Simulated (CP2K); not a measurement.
# C2H7Ga (SMILES [CH3][GaH][CH3]) at B3LYP/6-31G(d) (spherical functions)

What is the energy change on altering one bond length of C2H7Ga at B3LYP/6-31G* (spherical functions)? 

The calculation is run with CP2K 2026.2.

4 further runs of the same task are left out: 1 that didn't finish, 3 set aside as unsound or not needed. Runs told in other sessions of the task aren't counted.

## (1) The molecule

The species is C2H7Ga (10 atoms), meant as a singlet with charge 0. SMILES: `[CH3][GaH][CH3]`. The coordinates come from a PBE0-D4/def2-TZVP relaxation.

Bond lengths: C1–Ga2 1.971 Å, Ga2–C3 1.971 Å, C1–H4 1.096 Å, C1–H5 1.091 Å, C1–H6 1.092 Å, Ga2–H7 1.579 Å, C3–H8 1.096 Å, C3–H9 1.091 Å, C3–H10 1.092 Å. Some angles: C1–Ga2–C3 120.1°, C1–Ga2–H7 120.0°, C3–Ga2–H7 119.9°, Ga2–C1–H4 109.0°, Ga2–C1–H5 112.5°, Ga2–C1–H6 111.5°, Ga2–C3–H8 109.0°, Ga2–C3–H9 112.5°, Ga2–C3–H10 111.5°, H4–C1–H5 107.5°.

## (2) A single-point energy at B3LYP/6-31G(d) (spherical functions)

Contents of molecule.inp:

```
&GLOBAL
   PROJECT_NAME molecule
   RUN_TYPE ENERGY
   PRINT_LEVEL MEDIUM
&END GLOBAL

&FORCE_EVAL
   METHOD QS
   &DFT
      BASIS_SET_FILE_NAME ./6_31gs.basis
      POTENTIAL_FILE_NAME POTENTIAL
      CHARGE 0
      MULTIPLICITY 1
      &QS
         METHOD GAPW
         EPS_DEFAULT 1.0E-10
      &END QS
      &MGRID
         CUTOFF 280
         REL_CUTOFF 50
         NGRIDS 4
      &END MGRID
      &POISSON
         PERIODIC NONE
         POISSON_SOLVER MULTIPOLE
      &END POISSON
      # SCF settings
      &SCF
         SCF_GUESS ATOMIC
         EPS_SCF 1.0E-07
         MAX_SCF 80
         ADDED_MOS 10
         &DIAGONALIZATION
            ALGORITHM STANDARD
         &END DIAGONALIZATION
         &MIXING
            METHOD DIRECT_P_MIXING
            ALPHA 0.4
         &END MIXING
      &END SCF
      # functional
      &XC
         &XC_FUNCTIONAL
            &HYB_GGA_XC_B3LYP
            &END HYB_GGA_XC_B3LYP
         &END XC_FUNCTIONAL
         # exact exchange
         &HF
            FRACTION 0.2
            &SCREENING
               EPS_SCHWARZ 1.0E-10
               SCREEN_ON_INITIAL_P F
            &END SCREENING
            &INTERACTION_POTENTIAL
               POTENTIAL_TYPE COULOMB
            &END INTERACTION_POTENTIAL
            &MEMORY
               MAX_MEMORY 1050
            &END MEMORY
         &END HF
      &END XC
      # extra output
      &PRINT
         &MOMENTS
            PERIODIC F
            REFERENCE COM
            MAX_MOMENT 1
         &END MOMENTS
         &MO ON
            ENERGIES T
            OCCUPATION_NUMBERS T
            NDIGITS 6
            &EACH
               QS_SCF 0
            &END EACH
            ADD_LAST NUMERIC
         &END MO
         &LOWDIN ON
         &END LOWDIN
         &HIRSHFELD OFF
         &END HIRSHFELD
      &END PRINT
   &END DFT
   # atoms, cell and kinds
   &SUBSYS
      &CELL
         ABC [angstrom] 10.8 11.1 10.5
         PERIODIC NONE
      &END CELL
      &COORD
         SCALED T
         C    0.39053704   0.59189640   0.41391905
         Ga   0.54909259   0.51291441   0.45491905
         C    0.55210185   0.36988739   0.56617619
         H    0.34699074   0.54427477   0.33426190
         H    0.40238889   0.68568018   0.38537619
         H    0.32606481   0.58760811   0.49395714
         H    0.67393519   0.56430180   0.39860476
         H    0.55267593   0.39939189   0.66573810
         H    0.63430556   0.31453604   0.55128095
         H    0.46959259   0.31431982   0.55314762
      &END COORD
      &KIND C
         BASIS_SET 6-31Gs
         POTENTIAL ALL
         LEBEDEV_GRID 194
         RADIAL_GRID 100
      &END KIND
      &KIND Ga
         BASIS_SET 6-31Gs
         POTENTIAL ALL
         LEBEDEV_GRID 194
         RADIAL_GRID 100
      &END KIND
      &KIND H
         BASIS_SET 6-31Gs
         POTENTIAL ALL
         LEBEDEV_GRID 194
         RADIAL_GRID 100
      &END KIND
   &END SUBSYS
&END FORCE_EVAL
```

Run with:

```
$ OMP_NUM_THREADS=1 cp2k.psmp molecule.inp > molecule.out
```

Log:

```text
CP2K| version string:                                       CP2K version 2026.2
[...]
 GLOBAL| Method name                                                        CP2K
[...]
 GLOBAL| Run type                                                         ENERGY
[...]
 DFT| Spin restricted Kohn-Sham (RKS) calculation                            RKS
 DFT| Multiplicity                                                             1
[...]
 DFT| Charge                                                                   0
[...]
 FUNCTIONAL| HYB_GGA_XC_B3LYP:
[...]
 QS| Method:                                                                GAPW
[...]
 QS| Density cutoff [a.u.]:                                                140.0
[...]
 QS| Relative density cutoff [a.u.]:                                        25.0
[...]
                             - Atoms:                                         10
[...]
                             - Spherical basis functions:                     74
[...]
 Number of electrons:                                                         50
[...]
     1 P_Mix/Diag. 0.40E+00    5.4     0.93067321     -2005.2841807510 -2.01E+03
[...]
    13 DIIS/Diag.  0.48E-07    1.8     0.00000004     -2005.0408461147  2.27E-13
  *** SCF run converged in    13 steps ***
[...]
  Overlap energy of the core charge distribution:               0.00000512570452
  Self energy of the core charge distribution:               -621.35002502099826
  Core Hamiltonian energy:                                  -1497.88912778315807
  Hartree energy:                                             139.64811292488616
  Exchange-correlation energy:                                -15.15245001669494
  Hartree-Fock Exchange energy:                               -17.25033397946413
[...]
                     Mulliken Population Analysis
 #  Atom  Element  Kind  Atomic population                           Net charge
       1     C        1          6.564083                             -0.564083
       2     Ga       2         30.863820                              0.136180
       3     C        1          6.564081                             -0.564081
       4     H        3          0.839105                              0.160895
       5     H        3          0.832849                              0.167151
       6     H        3          0.836588                              0.163412
       7     H        3          0.991309                              0.008691
       8     H        3          0.838887                              0.161113
       9     H        3          0.832747                              0.167253
      10     H        3          0.836531                              0.163469
 # Total charge                             50.000000                 -0.000000
[...]
  Dipole moment [Debye]
    X= -0.6069088E+00 Y= -0.2583765E+00 Z=  0.2716064E+00  Total=      0.7133490
 ENERGY| Total FORCE_EVAL ( QS ) energy [hartree]          -2005.040846114708529
[...]
```

It took 29 s on 1 thread of Intel Xeon 6975P-C (Granite Rapids), shared host; peak memory 0.79 GiB.

## (3) The distorted shape, same level

Contents of gas.inp:

```
&FORCE_EVAL
    METHOD Quickstep
    &DFT
        BASIS_SET_FILE_NAME ./6_31gs.basis
        POTENTIAL_FILE_NAME POTENTIAL
        &QS
            METHOD GAPW
            EPS_DEFAULT 1.0E-10
        &END QS
        &MGRID
            CUTOFF 280
            REL_CUTOFF 50
            NGRIDS 4
        &END MGRID
        &POISSON
            PERIODIC NONE
            POISSON_SOLVER MULTIPOLE
        &END POISSON
        &SCF
            SCF_GUESS ATOMIC
            EPS_SCF 1.0E-07
            MAX_SCF 80
            ADDED_MOS 3
            &DIAGONALIZATION
                ALGORITHM STANDARD
            &END DIAGONALIZATION
            &MIXING
                METHOD DIRECT_P_MIXING
                ALPHA 0.4
            &END MIXING
        &END SCF
        &XC
            &XC_FUNCTIONAL
                &HYB_GGA_XC_B3LYP
                &END HYB_GGA_XC_B3LYP
            &END XC_FUNCTIONAL
            &HF
                FRACTION 0.2
                &SCREENING
                    EPS_SCHWARZ 1.0E-10
                &END SCREENING
                &MEMORY
                    MAX_MEMORY 1050
                &END MEMORY
            &END HF
        &END XC
        &PRINT
            &MOMENTS
                PERIODIC F
                REFERENCE COM
                MAX_MOMENT 1
            &END MOMENTS
            &MO ON
                ENERGIES T
                OCCUPATION_NUMBERS T
                NDIGITS 6
                &EACH
                    QS_SCF 0
                &END EACH
                ADD_LAST NUMERIC
            &END MO
            &LOWDIN ON
            &END LOWDIN
            &HIRSHFELD OFF
            &END HIRSHFELD
            &MO_MOLDEN ON
                NDIGITS 8
            &END MO_MOLDEN
        &END PRINT
    &END DFT
    &SUBSYS
        &CELL
            ABC 10.8 11.1 10.9
            PERIODIC NONE
        &END CELL
        &COORD
            SCALED T
            C    0.39096102   0.59189640   0.43626216
            Ga   0.54951657   0.51291441   0.47575757
            C    0.55252583   0.36988739   0.58293188
            H    0.32564083   0.52046315   0.32115986
            H    0.40281287   0.68568018   0.40876674
            H    0.32648880   0.58760811   0.51336307
            H    0.67435917   0.56430180   0.42150986
            H    0.55309991   0.39939189   0.67884014
            H    0.63472954   0.31453604   0.56858326
            H    0.47001657   0.31431982   0.57038142
        &END COORD
        &KIND C
            BASIS_SET 6-31Gs
            POTENTIAL ALL
            LEBEDEV_GRID 194
            RADIAL_GRID 100
        &END KIND
        &KIND Ga
            BASIS_SET 6-31Gs
            POTENTIAL ALL
            LEBEDEV_GRID 194
            RADIAL_GRID 100
        &END KIND
        &KIND H
            BASIS_SET 6-31Gs
            POTENTIAL ALL
            LEBEDEV_GRID 194
            RADIAL_GRID 100
        &END KIND
    &END SUBSYS
&END FORCE_EVAL

&GLOBAL
    PROJECT_NAME gas
    RUN_TYPE ENERGY
    PRINT_LEVEL MEDIUM
&END GLOBAL
```

Run with:

```
$ OMP_NUM_THREADS=1 cp2k.psmp -i gas.inp -o gas.out
```

Log, cut to the lines that bear on the results:

```text
CP2K| version string:                                       CP2K version 2026.2
[...]
 GLOBAL| Method name                                                        CP2K
[...]
 GLOBAL| Run type                                                         ENERGY
[...]
 DFT| Spin restricted Kohn-Sham (RKS) calculation                            RKS
 DFT| Multiplicity                                                             1
[...]
 DFT| Charge                                                                   0
[...]
 FUNCTIONAL| HYB_GGA_XC_B3LYP:
[...]
 QS| Method:                                                                GAPW
[...]
 QS| Density cutoff [a.u.]:                                                140.0
[...]
 QS| Relative density cutoff [a.u.]:                                        25.0
[...]
                             - Atoms:                                         10
[...]
                             - Spherical basis functions:                     74
[...]
 Number of electrons:                                                         50
[...]
     1 P_Mix/Diag. 0.40E+00    5.5     0.90978796     -2005.1079730862 -2.01E+03
[...]
    14 DIIS/Diag.  0.16E-06    1.9     0.00000009     -2004.9692574871  1.59E-12
  *** SCF run converged in    14 steps ***
[...]
  Overlap energy of the core charge distribution:               0.00000436503059
  Self energy of the core charge distribution:               -621.35002502099826
  Core Hamiltonian energy:                                  -1498.18711616177939
  Hartree energy:                                             139.91687517638340
  Exchange-correlation energy:                                -15.05349659458123
  Hartree-Fock Exchange energy:                               -17.22127164210276
[...]
                     Mulliken Population Analysis
 #  Atom  Element  Kind  Atomic population                           Net charge
       1     C        1          6.439719                             -0.439719
       2     Ga       2         30.877649                              0.122351
       3     C        1          6.563384                             -0.563384
       4     H        3          0.972205                              0.027795
[...]
  Dipole moment [Debye]
    X= -0.3477146E+00 Y=  0.1520728E-01 Z=  0.7360025E+00  Total=      0.8141476
 ENERGY| Total FORCE_EVAL ( QS ) energy [hartree]          -2004.969257487060077
[...]
```

Wall time 33 s (1 thread of Intel Xeon 6975P-C (Granite Rapids), shared host); peak memory 0.85 GiB.

## (4) What came out

Level: B3LYP/6-31G* (spherical functions).

| quantity | value |
| --- | --- |
| first shape: total energy | -2005.04085 Eh |
| first shape: dipole moment | 0.71 D |
| first shape: HOMO energy | -7.24 eV |
| first shape: LUMO energy | -1.13 eV |
| first shape: HOMO–LUMO gap | 6.10 eV |
| distorted shape: total energy | -2004.96926 Eh |
| distorted shape: dipole moment | 0.81 D |
| distorted shape: HOMO energy | -7.34 eV |
| distorted shape: LUMO energy | -1.42 eV |
| distorted shape: HOMO–LUMO gap | 5.92 eV |
| energy change with the C1–H4 bond stretched from 1.096 to 1.643 Å | 1.948 eV |

**Reading.** With the C1–H4 bond stretched from 1.096 to 1.643 Å the energy rises by 1.95 eV (45 kcal/mol). The first shape isn't relaxed at this level, so the change isn't measured from a minimum.
